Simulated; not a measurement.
# B3Au: one candidate structure, part 3 of 3

Where does B3Au go from the start given, TiAl3 (D0_22) type (I4/mmm, No. 139)?

DFT PBE, scalar-relativistic, plane waves, PAW.

## Step 4: The relaxation

Contents of input.yaml:

```yaml
crystal:
  lattice:
    - [-1.765463417, 1.765463417, 3.2207538684]
    - [1.765463417, -1.765463417, 3.2207538684]
    - [1.765463417, 1.765463417, -3.2207538684]
  atoms:
    - { symbol: B, position: [0.5, 0.5, 0.0] }
    - { symbol: B, position: [0.25, 0.75, 0.5] }
    - { symbol: B, position: [0.75, 0.25, 0.5] }
    - { symbol: Au, position: [0.0, 0.0, 0.0] }
basis:
  ecutwfc: 420
kpoints:
  mp_grid: { grid: [18, 18, 18] }
hamiltonian:
  xc: pbe
scf:
  occupations: { method: gaussian, width: 0.1 }
output:
  forces: true
  stress: true
  eigenvalues: true
relax:
  adjacent_minimum: "off"
  f_tol: 0.01
  max_steps: 80
  cell: { stress_tol: 0.05 }
```

Launch:

```sh
dft run input.yaml --threads 1 --pin off --max-ram 2560MiB --backend cpu --events-out ev --progress --plain --runs-dir out
```

What it wrote, shortened:

```text
Warning: RAYON_NUM_THREADS=1 ignored (pool sized by the plan → 1); use --threads N
[...]
Pseudopotentials: kind: paw
Pseudopotential: B, paw, valence charge 3, recommended cutoff 420 eV (normal), B.paw
Pseudopotential: Au, paw, valence charge 19, recommended cutoff 420 eV (normal), Au.paw
Functional definition: PBE
[...]
Crystal: 4 atoms, lattice volume = 40.155 Å³
[...]
  cell:  # Å, volume = 40.2367 Å³
    - [-1.7682604335928662, 1.7682604335928662, 3.2171416547015115]
    - [1.7682604335928662, -1.7682604335928662, 3.2171416547015115]
    - [1.7682604335928662, 1.7682604335928662, -3.2171416547015115]
  atoms:
    - { symbol: B, position: [0.49999999999999994, 0.49999999999999994, 6.143721766822505e-35] }
    - { symbol: B, position: [0.25, 0.7499999999999999, 0.5] }
    - { symbol: B, position: [0.7499999999999999, 0.25, 0.5] }
    - { symbol: Au, position: [-3.9659654637841057e-36, 3.495831871415926e-35, 3.1014251744929904e-35] }
```

Wall time 75 s (1 thread of Arm Neoverse V2, shared host); peak memory 0.57 GiB.

Relaxation path:

```csv
step,energy from step 1 (eV/cell),largest force component (eV/Å),pressure (GPa),volume (Å³)
1,0.0000,0.0000,0.32,40.15
2,0.0000,0.0000,-0.03,40.24
3,0.0000,0.0000,-0.02,40.24
4,0.0000,0.0000,0.00,40.24
5,-0.0001,0.0000,0.00,40.24
```

Step 1 is the start. Step 5 repeats the geometry before it on a plane-wave basis chosen anew for that cell, so its energy need not be comparable with the rows above.

Lengths and angles in the start's conventional setting:

|  | before | after | change |
| --- | --- | --- | --- |
| a (Å) | 3.531 | 3.537 | +0.2 % |
| b (Å) | 3.531 | 3.537 | +0.2 % |
| c (Å) | 6.442 | 6.434 | -0.1 % |
| volume (Å³/atom) | 10.04 | 10.06 | +0.2 % |
| shortest distance (Å) | 2.390 | 2.390 | 0.0 % |
| space group (0.01 Å) | I4/mmm | I4/mmm | same |

The run keeps the 16 symmetry operations of the start, so it could not have lowered the symmetry.

## Step 5: Results

This closing draws on all 3 parts. Changes of volume or cell count from the first structure of part 1.

Formation energies count from the elements, computed with the same settings in runs not shown here.

| quantity | value |
| --- | --- |
| cell (conventional) | a = 3.537 Å, b = 3.537 Å, c = 6.434 Å, α = 90.00°, β = 90.00°, γ = 90.00° |
| space group | I4/mmm (No. 139) |
| volume | 10.06 Å³/atom |
| gap on the mesh | none (metal) |
| formation energy from the elements | +1.885 eV/atom |

The space group stayed I4/mmm, and from the first guess the volume went from 9.50 to 10.06 Å³/atom. The formation energy of +1.89 eV/atom is positive, so the elements lie lower than this structure; another structure of the compound can lie lower. The runs treat Au without spin-orbit coupling.
